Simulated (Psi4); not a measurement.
# A workflow on GaH3F− (SMILES [F][GaH3-]), part 2 of 2

Psi4 1.11. Earlier steps stand in the parts before.

### Step 4. The vertical excitations at TDA-B3LYP/3-21G (density fitting, save jk yes) (run 3)

input.inp

```
memory 1600 mb

molecule mol {
  -1 1
  F     -0.491625    -0.487927     1.517322
  Ga     0.025839     0.023722    -0.076576
  H     -0.895344     1.298617    -0.550576
  H     -0.162976    -1.227567    -1.123889
  H      1.606118     0.466362    -0.006028
  symmetry c1
}

set basis 3-21G
set save_jk true

from psi4.driver.procrouting.response.scf_response import tdscf_excitations
e_tot, wfn = energy('b3lyp', return_wfn=True)
states = tdscf_excitations(wfn, states=6, tda=True)
```

Run with:

```console
$ psi4 -i input.inp -o input.out -n 1
```

input.out:

```text
Psi4 1.11 release

   => Loading Basis Set <=

    Name: 3-21G
    Role: ORBITAL
    Keyword: BASIS

         ---------------------------------------------------------
                                   SCF
                              RKS Reference
                        1 Threads,   1525 MiB Core
         ---------------------------------------------------------

  ==> Geometry <==

    Molecular point group: c1
    Full point group: C1

    Geometry (in Angstrom), charge = -1, multiplicity = 1:

       Center              X                  Y                   Z               Mass
    ------------   -----------------  -----------------  -----------------  -----------------
         F           -0.414580097821    -0.409935104659     1.277018318779    18.998403162730
         GA           0.102883902179     0.101713895341    -0.316879681221    68.925573500000
         H           -0.818299097821     1.376608895341    -0.790879681221     1.007825032230
         H           -0.085931097821    -1.149575104659    -1.364192681221     1.007825032230
         H            1.683162902179     0.544353895341    -0.246331681221     1.007825032230

  Running in c1 symmetry.

  Rotational constants: A =      2.30800  B =      0.32546  C =      0.32545 [cm^-1]
  Rotational constants: A =  69192.14193  B =   9757.08463  C =   9756.81481 [MHz]
  Nuclear repulsion =  119.983311828104462

  Charge       = -1
  Multiplicity = 1
  Electrons    = 44
  Nalpha       = 22
  Nbeta        = 22

  ==> Algorithm <==

  SCF Algorithm Type is DF.
  DIIS enabled.
  MOM disabled.
  Fractional occupation disabled.
  Guess Type is SAD.
  Energy threshold   = 1.00e-06
  Density threshold  = 1.00e-06
  Integral threshold = 1.00e-12

  ==> Primary Basis <==

  Basis Set: 3-21G
    Blend: 3-21G
    Number of shells: 21
    Number of basis functions: 38
    Number of Cartesian functions: 38
    Spherical Harmonics?: false
    Max angular momentum: 2

  ==> DFT Potential <==

   => LibXC <=

    Version 7.1.2

   => Composite Functional: B3LYP <=

    B3LYP Hyb-GGA Exchange-Correlation Functional

    Deriv               =              1
    GGA                 =           TRUE
    Meta                =          FALSE

    Exchange Hybrid     =           TRUE
    MP2 Hybrid          =          FALSE

   => Exchange Functionals <=

    0.0800   Slater exchange
    0.7200         Becke 88

   => Exact (HF) Exchange <=

    0.2000               HF

   => Correlation Functionals <=

    0.1900   Vosko, Wilk & Nusair (VWN5_RPA)
    0.8100   Lee, Yang & Parr

   => LibXC Density Thresholds  <==

    XC_HYB_GGA_XC_B3LYP:  1.00E-15

   => Molecular Quadrature <=

    Radial Scheme          =       TREUTLER
    Pruning Scheme         =           NONE
    Nuclear Scheme         =       TREUTLER

    Blocking Scheme        =         OCTREE
    BS radius alpha        =              1
    Pruning alpha          =              1
    Radial Points          =             75
    Spherical Points       =            302
    Total Points           =         109591
    Total Blocks           =            893
    Max Points             =            255
    Max Functions          =             37
    Weights Tolerance      =       1.00E-15

   => Loading Basis Set <=

    Name: (3-21G AUX)
    Role: JKFIT
    Keyword: DF_BASIS_SCF

  ==> Integral Setup <==

  DFHelper Memory: AOs need 0.008 GiB; user supplied 1.026 GiB.
  SCF_SUBTYPE=INCORE selected. In-core MEM_DF algorithm will be used.
  Using in-core AOs.

  ==> MemDFJK: Density-Fitted J/K Matrices <==

    J tasked:                   Yes
    K tasked:                   Yes
    wK tasked:                   No
    Memory [MiB]:              1050
    Algorithm:                 Core
    Schwarz Cutoff:           1E-12
    Mask sparsity (%):       0.6925
    Fitting Condition:        1E-10

   => Auxiliary Basis Set <=

  Basis Set: (3-21G AUX)
    Blend: DEF2-UNIVERSAL-JKFIT
    Number of shells: 103
    Number of basis functions: 524
    Number of Cartesian functions: 524
    Spherical Harmonics?: false
    Max angular momentum: 5

  Cached 100.0% of DFT collocation blocks in 0.092 [GiB].

  Minimum eigenvalue in the overlap matrix is 2.0101486200E-02.
  Reciprocal condition number of the overlap matrix is 5.4266426939E-03.
    Using symmetric orthogonalization.

  ==> Pre-Iterations <==

  SCF Guess: Superposition of Atomic Densities via on-the-fly atomic UHF (no occupation information).

   -------------------------
    Irrep   Nso     Nmo
   -------------------------
     A         38      38
   -------------------------
    Total      38      38
   -------------------------

  ==> Iterations <==

                           Total Energy        Delta E     RMS |[F,P]|

   @DF-RKS iter SAD: -2012.78565567404212   -2.01279e+03   0.00000e+00
   @DF-RKS iter   1: -2015.93397662749931   -3.14832e+00   2.85468e-02 ADIIS/DIIS
   @DF-RKS iter   2: -2016.03064467503782   -9.66680e-02   2.81970e-02 ADIIS/DIIS
   @DF-RKS iter   3: -2016.62433837956678   -5.93694e-01   2.45130e-03 ADIIS/DIIS
   @DF-RKS iter   4: -2016.62556940564036   -1.23103e-03   1.90796e-03 ADIIS/DIIS
   @DF-RKS iter   5: -2016.62728599278626   -1.71659e-03   5.37492e-04 ADIIS/DIIS
   @DF-RKS iter   6: -2016.62743513854980   -1.49146e-04   3.83974e-05 DIIS
   @DF-RKS iter   7: -2016.62743638815505   -1.24961e-06   7.04414e-06 DIIS
   @DF-RKS iter   8: -2016.62743642144483   -3.32898e-08   1.27253e-07 DIIS
  Energy and wave function converged.

  ==> Post-Iterations <==

   Electrons on quadrature grid:
      Ntotal   =   44.0000115152 ; deviation = 1.152e-05

    Orbital Energies [Eh]
    ---------------------

    Doubly Occupied:

       1A   -369.876207     2A    -45.439956     3A    -40.094442
       4A    -40.094441     5A    -40.094308     6A    -24.241963
       7A     -5.166667     8A     -3.428719     9A     -3.428655
      10A     -3.428655    11A     -0.857253    12A     -0.453201
      13A     -0.451569    14A     -0.451569    15A     -0.443368
      16A     -0.443365    17A     -0.226688    18A     -0.122294
      19A     -0.122281    20A     -0.118741    21A     -0.048346
      22A     -0.048307

    Virtual:

      23A      0.224026    24A      0.278908    25A      0.278947
      26A      0.319266    27A      0.343566    28A      0.420471
      29A      0.420515    30A      0.513075    31A      1.311785
      32A      1.311798    33A      1.326644    34A      2.136709
      35A      2.136744    36A      2.289179    37A      3.497854
      38A      5.667249

    Final Occupation by Irrep:
              A
    DOCC [    22 ]
    NA   [    22 ]
    NB   [    22 ]

  @DF-RKS Final Energy: -2016.62743642144483

   => Energetics <=

    Nuclear Repulsion Energy =            119.9833118281044619
    One-Electron Energy =               -3065.7501779988415365
    Two-Electron Energy =                 999.1070860052431044
    DFT Exchange-Correlation Energy =     -69.9676562559507431
    Empirical Dispersion Energy =           0.0000000000000000
    VV10 Nonlocal Energy =                  0.0000000000000000
    Total Energy =                      -2016.6274364214445995

Computation Completed

Properties will be evaluated at   0.000000,   0.000000,   0.000000 [a0]

Properties computed using the SCF density matrix

 Multipole Moments:

 ------------------------------------------------------------------------------------
     Multipole            Electronic (a.u.)      Nuclear  (a.u.)        Total (a.u.)
 ------------------------------------------------------------------------------------

 L = 1.  Multiply by 2.5417464519 to convert [e a0] to [Debye]
 Dipole X            :         -0.5164051            0.4480782           -0.0683269
 Dipole Y            :         -0.5128694            0.4442793           -0.0685901
 Dipole Z            :          1.5946516           -1.3823522            0.2122993
 Magnitude           :                                                    0.2333327

 ------------------------------------------------------------------------------------

	total time  =          3 seconds =       0.05 minutes

******************************************************************************************
**********                               WARNING                                **********
**********       The names of excited state variables changed between 1.5       **********
**********     and 1.6. For a quick solution, remove the symmetry specifier     **********
**********   from the variable name. For full details, see 'Notes on Psivars'   **********
**********                        in the documentation.                         **********
******************************************************************************************

         ---------------------------------------------------------
                         TDSCF excitation energies
         ---------------------------------------------------------

  ==> Options <==

     Residual threshold  : 1.0000e-04
     Initial guess       : denominators
     Reference           : RHF
     Solver type         : TDA (Davidson)

  ==> Requested Excitations <==

      6 singlet states with A symmetry

  ==> Seeking the lowest 6 singlet states with A symmetry

                         Generalized Davidson Solver

  ==> Options <==

    Max number of iterations        = 60
    Eigenvector tolerance           = 1.0000e-04
    Max number of expansion vectors = 1200

  => Iterations <=
                           Max[D[value]]     Max[|R|]   # vectors
  DavidsonSolver iter   1:   3.01474e-01  2.52102e-02     24
  DavidsonSolver iter   2:   8.67554e-04  3.59783e-03     30
  DavidsonSolver iter   3:   8.24666e-06  5.44542e-04     36
  DavidsonSolver iter   4:   2.61643e-07  5.01693e-05     41      Converged

******************************************************************************************
**********                               WARNING                                **********
**********  Length-gauge rotatory strengths are **NOT** gauge-origin invariant  **********
******************************************************************************************

                                    Excitation Energy         Total Energy        Oscillator Strength             Rotatory Strength
     #   Sym: GS->ES (Trans)        au              eV              au          au (length)    au (velocity)    au (length)    au (velocity)
    ---- -------------------- --------------- --------------- --------------- --------------- --------------- --------------- ---------------
     1        A->A (1 A)       0.23244         6.32507        -2016.39499      0.0003          0.0542          0.0000          0.0000
     2        A->A (1 A)       0.23248         6.32598        -2016.39496      0.0003          0.0542         -0.0000         -0.0000
     3        A->A (1 A)       0.28733         7.81861        -2016.34011      0.0000          0.0000         -0.0000         -0.0000
     4        A->A (1 A)       0.29877         8.12998        -2016.32867      0.0107          0.0010          0.0000         -0.0000
     5        A->A (1 A)       0.29879         8.13044        -2016.32865      0.0108          0.0010         -0.0000          0.0000
     6        A->A (1 A)       0.30086         8.18679        -2016.32658      0.0680          0.2436          0.0000          0.0000

Contributing excitations
Only contributions with abs(coeff) > 1.00e-01 will be printed:

Excited State    1 (1 A):   0.23244 au   196.02 nm f = 0.0003
  Sums of squares: Xssq =  1.000000e+00
     22a  ->  23a     0.996320 (99.265%)

Excited State    2 (1 A):   0.23248 au   195.99 nm f = 0.0003
  Sums of squares: Xssq =  1.000000e+00
     21a  ->  23a     0.996318 (99.265%)

Excited State    3 (1 A):   0.28733 au   158.58 nm f = 0.0000
  Sums of squares: Xssq =  1.000000e+00
     21a  ->  24a    -0.706097 (49.857%)
     22a  ->  25a     0.706619 (49.931%)

Excited State    4 (1 A):   0.29877 au   152.50 nm f = 0.0107
  Sums of squares: Xssq =  1.000000e+00
     19a  ->  23a    -0.347682 (12.088%)
     21a  ->  25a    -0.634256 (40.228%)
     22a  ->  24a     0.641170 (41.110%)
     22a  ->  27a    -0.209110 ( 4.373%)

Excited State    5 (1 A):   0.29879 au   152.49 nm f = 0.0108
  Sums of squares: Xssq =  1.000000e+00
     18a  ->  23a     0.347010 (12.042%)
     21a  ->  24a     0.638102 (40.717%)
     21a  ->  27a     0.209375 ( 4.384%)
     22a  ->  25a     0.637637 (40.658%)

Excited State    6 (1 A):   0.30086 au   151.44 nm f = 0.0680
  Sums of squares: Xssq =  1.000000e+00
     20a  ->  23a     0.850269 (72.296%)
     21a  ->  25a     0.365650 (13.370%)
     22a  ->  24a     0.355631 (12.647%)

******************************************************************************************
**********                               WARNING                                **********
**********       The names of excited state variables changed between 1.5       **********
**********     and 1.6. For a quick solution, remove the symmetry specifier     **********
**********   from the variable name. For full details, see 'Notes on Psivars'   **********
**********                        in the documentation.                         **********
******************************************************************************************

    Psi4 run time: 0:00:08.20
```

Wall time 11 s (1 thread of Intel Xeon Platinum 8259CL at 2.50GHz (Skylake/Cascade Lake), shared host); peak memory 0.31 GiB.

The roots found:

| excited state | energy (eV) | strength | label |
| --- | --- | --- | --- |
| 1 | 6.325 | 0.0003 | A 1 |
| 2 | 6.326 | 0.0003 | A 1 |
| 3 | 7.819 | 0.0000 | A 1 |
| 4 | 8.130 | 0.0107 | A 1 |
| 5 | 8.130 | 0.0108 | A 1 |
| 6 | 8.187 | 0.0680 | A 1 |

### Step 5. Outcome

This closing draws on all 2 parts.

| quantity | value |
| --- | --- |
| run 1, B3LYP/3-21G: total energy at the end | -2016.62744 Eh |
| run 1, B3LYP/3-21G: HOMO energy | -1.31 eV |
| run 1, B3LYP/3-21G: LUMO energy | 6.10 eV |
| run 1, B3LYP/3-21G: HOMO–LUMO gap (to an unbound level, set by the basis) | 7.41 eV |
| run 2, B3LYP/3-21G: lowest harmonic wavenumber | 599 cm⁻¹ |
| run 2, B3LYP/3-21G: highest harmonic wavenumber | 1641 cm⁻¹ |
| run 2, B3LYP/3-21G: zero-point energy | 54.0 kJ/mol |
| run 2, B3LYP/3-21G: ideal-gas entropy at 600 K (symmetry number 3 as used) | 71.9 cal/(mol K) |
| run 3, TDA-B3LYP/3-21G: ground-state or mean-field energy | -2016.62744 Eh |
| run 3, TDA-B3LYP/3-21G: HOMO energy (B3LYP Kohn–Sham orbitals) | -1.31 eV |
| run 3, TDA-B3LYP/3-21G: LUMO energy (B3LYP Kohn–Sham orbitals) | 6.10 eV |
| run 3, TDA-B3LYP/3-21G: HOMO–LUMO gap (to an unbound level, set by the basis) | 7.41 eV |
| run 3, TDA-B3LYP/3-21G: lowest excitation energy | 6.33 eV |

**Reading.** The optimisation (run 1, B3LYP/3-21G) took 6 steps and changed the energy by -0.149 eV. All 9 modes (run 2, B3LYP/3-21G) are real, so the shape is a minimum at this level. The brightest of the 6 transitions from the ground state lies at 8.19 eV (151 nm, f = 0.068); the lowest, at 6.33 eV, has f = 0.000. For an anion, states without diffuse functions may be basis-held continuum. 
